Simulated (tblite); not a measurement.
**CH3NOSSi (SMILES OC1=N[SiH2]S1) at GFN1-xTB**

What is the energy difference between two shapes of CH3NOSSi at GFN1-xTB? The job is set up through a Python script.

The calculation is run with tblite 0.8.0.

37 further runs of the same task are left out: 37 set aside as unsound or not needed.

### Step 1. Starting point

The species is CH3NOSSi (8 atoms), meant as a singlet with charge 0. SMILES: `OC1=N[SiH2]S1`. Geometry: optimised at GFN1-xTB. This is one conformer, not always the lowest.

Bond lengths: O1–C2 1.326 Å, C2–N3 1.287 Å, N3–Si4 1.767 Å, C2–S5 1.790 Å, Si4–S5 2.130 Å, O1–H6 0.971 Å, Si4–H7 1.444 Å, Si4–H8 1.444 Å. Some angles: O1–C2–N3 124.9°, O1–C2–S5 118.7°, N3–C2–S5 116.4°, C2–N3–Si4 91.3°, N3–Si4–S5 84.3°, C2–S5–Si4 68.0°, C2–O1–H6 108.3°, N3–Si4–H7 113.6°, N3–Si4–H8 113.7°, S5–Si4–H7 115.9°.

### Step 2. Vibrational wavenumbers at GFN1-xTB

start.xyz

```xyz
8

O      0.375739     2.036527     0.706234
C      0.148526     0.827825     0.209609
N      0.002905    -0.240437     0.911816
Si    -0.230038    -1.215013    -0.543980
S      0.030446     0.634975    -1.566301
H      0.410700     1.965982     1.674259
H      0.804767    -2.200840    -0.752001
H     -1.543034    -1.809018    -0.639637
```

run.py

```python
"""GFN1-xTB harmonic vibrations"""
import json
import numpy as np
from tblite.interface import Calculator
from tblite.interface import symbols_to_numbers
from ase.data import atomic_masses

symbols = list(map(str, np.loadtxt("start.xyz", skiprows=2, usecols=0, dtype=str, ndmin=1)))
numbers = np.array(symbols_to_numbers(symbols))
positions = np.loadtxt("start.xyz", skiprows=2, usecols=(1, 2, 3), ndmin=2) / 0.5291772

xtb = Calculator("GFN1-xTB", numbers, positions, charge=0, uhf=0)
xtb.set("verbosity", 0)
xtb.set("accuracy", 0.01)
wfn = xtb.singlepoint()
h = 0.005  # bohr
n = positions.size
H, D = np.zeros((n, n)), np.zeros((n, 3))
for a in range(n):
    g, d = [], []
    for sign in (1, -1):
        x = positions.ravel().copy()
        x[a] += sign * h
        xtb.update(x.reshape(-1, 3))
        y = xtb.singlepoint()
        g.append(y.get('gradient').ravel())
        d.append(y.get('dipole'))
    H[a], D[a] = (g[0] - g[1]) / (2 * h), (d[0] - d[1]) / (2 * h)
mass = np.repeat(atomic_masses[numbers], 3)
H = (H + H.T) / 2 / np.sqrt(np.outer(mass, mass))
# project out translations and rotations
com = positions - atomic_masses[numbers] @ positions / atomic_masses[numbers].sum()
T = [np.tile(v, len(numbers)) for v in np.eye(3)] + [np.cross(com, v).ravel() for v in np.eye(3)]
U, sv, _ = np.linalg.svd((np.array(T) * np.sqrt(mass)).T)
Q = U[:, (sv > 1e-3 * sv.max()).sum():]
w, V = np.linalg.eigh(Q.T @ H @ Q)
freq = np.sign(w) * np.sqrt(np.abs(w)) * 5140.487
inten = (((Q @ V).T / np.sqrt(mass)) @ D) ** 2
inten = inten.sum(axis=1) * 974.88
print(f"E = {wfn.get('energy'):.8f} Eh, max gradient {np.abs(wfn.get('gradient')).max():.2e} Eh/bohr")
print("mode   frequency/cm^-1   IR/(km/mol)")
for i, (v, s) in enumerate(zip(freq, inten), 1):
    print(f"{i:4d} {v:14.2f} {s:14.3f}")
zpe = freq[freq > 0].sum() / 2 / 219474.63
print(f"imaginary modes: {(freq < -10).sum()}, zero-point energy {zpe:.6f} Eh = {zpe * 27.211386:.4f} eV")
out = {k: np.asarray(wfn.get(k)).tolist() for k in ("energy", "gradient", "charges", "dipole", "orbital-energies", "orbital-occupations")}
out.update(symbols=symbols, positions=(positions * 0.529177210903).tolist(), frequencies=freq.tolist(), intensities=inten.tolist(), zpe=zpe)
json.dump(out, open("results.json", "w"))
```

Launch:

```console
python run.py
```

What it wrote:

```text
E = -17.21207835 Eh, max gradient 1.69e-05 Eh/bohr
mode   frequency/cm^-1   IR/(km/mol)
   1         148.36          2.687
   2         357.47         30.567
   3         399.60         19.824
   4         453.90        140.360
   5         473.72         21.606
   6         506.95         21.557
   7         535.91         20.149
   8         608.11        336.041
   9         648.94          9.331
  10         692.02        173.884
  11         811.77        197.330
  12         871.34        399.373
  13        1112.25        282.452
  14        1236.22        270.603
  15        1546.26        665.522
  16        2237.40        338.899
  17        2246.68        113.341
  18        3547.96         67.269
imaginary modes: 0, zero-point energy 0.041998 Eh = 1.1428 eV
```

Run time: 0.69 s. Hardware: 1 thread of Intel Xeon at 2.50GHz (Skylake/Cascade Lake), shared host.

### Step 3. The distorted shape: energy and gradient at GFN1-xTB

calc.py

```python
import json
import numpy as np
from tblite.interface import Calculator

symbols = ["O", "C", "N", "Si", "S", "H", "H", "H"]
numbers = np.array([8, 6, 7, 14, 16, 1, 1, 1])
positions = np.array([  # bohr
    [0.660620, 3.949180, -0.136397],
    [0.236584, 1.707965, -1.107754],
    [-0.050427, -0.343106, 0.200901],
    [-0.510765, -2.406328, -2.288152],
    [0.006718, 1.288464, -4.341888],
    [0.776375, 3.725595, 3.152876],
    [1.600154, -4.002939, -2.969228],
    [-3.079375, -3.223219, -2.743841],
])

xtb = Calculator("GFN1-xTB", numbers, positions, charge=0, uhf=0)
xtb.set("accuracy", 0.1)
xtb.add("spin-polarization", 1.0)
res = xtb.singlepoint()

print(f"E(total): {res.get('energy') * 627.5095:.8f} kcal/mol")
eps = np.atleast_2d(res.get("orbital-energies")) * 27.211386
occ = np.atleast_2d(res.get("orbital-occupations"))
filled = occ.sum(axis=0) if eps.shape[0] == 1 else occ[0]
homo = np.nonzero(filled > 0.5)[0].max()
print("  MO   occupation   energy/eV")
for i in range(max(0, homo - 4), min(eps.shape[1], homo + 5)):
    print(f"{i + 1:4d} {filled[i]:10.4f} {eps[0, i]:12.4f}")
mu = res.get("dipole") * 2.541746
print(f"Dipole moment: {np.linalg.norm(mu):.4f} D, components " + " ".join(f"{c:.4f}" for c in mu))
q = res.get("charges")
g = res.get("gradient")
print("atom     charge      dE/dx        dE/dy        dE/dz   (Eh/bohr)")
for i, s in enumerate(symbols):
    print(f"{s:<2}{i + 1:<3} {q[i]:9.4f} {g[i, 0]:12.7f} {g[i, 1]:12.7f} {g[i, 2]:12.7f}")
print(f"gradient norm {np.linalg.norm(g):.6f} Eh/bohr")
out = {k: np.asarray(res.get(k)).tolist() for k in ("energy", "gradient", "charges", "dipole", "orbital-energies", "orbital-occupations")}
out.update(symbols=symbols, positions=(positions * 0.529177210903).tolist())
json.dump(out, open("results.json", "w"))
```

Launch:

```console
python calc.py
```

What it wrote:

```text
------------------------------------------------------------
  cycle        total energy    energy error   density error
------------------------------------------------------------
      1     -16.67427452755  -1.6775875E+01   4.9698037E-01
      2     -16.96270516942  -2.8843064E-01   2.3277929E-01
      3     -17.03134280280  -6.8637633E-02   1.8056958E-01
      4     -17.08158975721  -5.0246954E-02   5.9214863E-02
      5     -17.07024048073   1.1349276E-02   4.6582922E-02
      6     -17.08278631975  -1.2545839E-02   1.0016733E-02
      7     -17.08294402614  -1.5770639E-04   6.9806663E-03
      8     -17.08309769547  -1.5366933E-04   3.0803726E-03
      9     -17.08314414085  -4.6445385E-05   9.5939142E-04
     10     -17.08314800135  -3.8604992E-06   3.1506197E-04
     11     -17.08314847105  -4.6970104E-07   1.4207739E-04
     12     -17.08314857464  -1.0358297E-07   2.1299451E-05
     13     -17.08314857670  -2.0620874E-09   6.6562689E-06
     14     -17.08314857694  -2.4364866E-10   6.3870844E-07
------------------------------------------------------------

 total:                                   0.015 sec
E(total): -10719.83802194 kcal/mol
  MO   occupation   energy/eV
  10     1.0000     -13.0644
  11     1.0000     -12.3224
  12     1.0000     -12.2147
  13     1.0000     -11.3195
  14     1.0000     -10.9087
  15     0.0000      -9.7724
  16     0.0000      -6.7419
  17     0.0000      -6.2336
  18     0.0000      -5.0765
Dipole moment: 2.8136 D, components -0.4220 -2.7285 0.5417
atom     charge      dE/dx        dE/dy        dE/dz   (Eh/bohr)
O 1     -0.4852    0.0051090    0.0408644   -0.0372270
C 2      0.5173   -0.0111804   -0.0563517   -0.0412355
N 3     -0.4561    0.0011666    0.0123940   -0.0147124
Si4      0.3879   -0.0031849   -0.0265454    0.0210031
S 5     -0.1439    0.0034333    0.0181136    0.0110367
H 6      0.2580    0.0036418    0.0029307    0.0675486
H 7     -0.0390    0.0051002    0.0035388   -0.0034364
H 8     -0.0390   -0.0040856    0.0050556   -0.0029772
gradient norm 0.121482 Eh/bohr
```

Wall time 0.24 s (1 thread of Intel Xeon at 2.50GHz (Skylake/Cascade Lake), shared host).

### Step 4. Results

Level: GFN1-xTB.

| quantity | value |
| --- | --- |
| first shape: total energy | -17.21208 Eh |
| first shape: dipole moment | 0.44 D |
| first shape: HOMO energy | -10.86 eV |
| first shape: LUMO energy | -6.87 eV |
| first shape: HOMO–LUMO gap | 3.99 eV |
| first shape: largest force on an atom | 0.001 eV/Å |
| first shape: lowest harmonic wavenumber | 148 cm⁻¹ |
| first shape: highest harmonic wavenumber | 3548 cm⁻¹ |
| first shape: zero-point energy | 110.3 kJ/mol |
| distorted shape: total energy | -17.08315 Eh |
| distorted shape: dipole moment | 2.81 D |
| distorted shape: HOMO energy | -10.91 eV |
| distorted shape: LUMO energy | -9.77 eV |
| distorted shape: HOMO–LUMO gap | 1.14 eV |
| distorted shape: largest force on an atom | 3.636 eV/Å |
| energy change with the atoms displaced | 3.508 eV |

What this shows: With the atoms displaced the energy rises by 3.51 eV (339 kJ/mol). All 18 modes (first shape) are real, so the shape is a minimum at this level. Mulliken charges (distorted shape) run from -0.49 on O1 to +0.52 on C2.
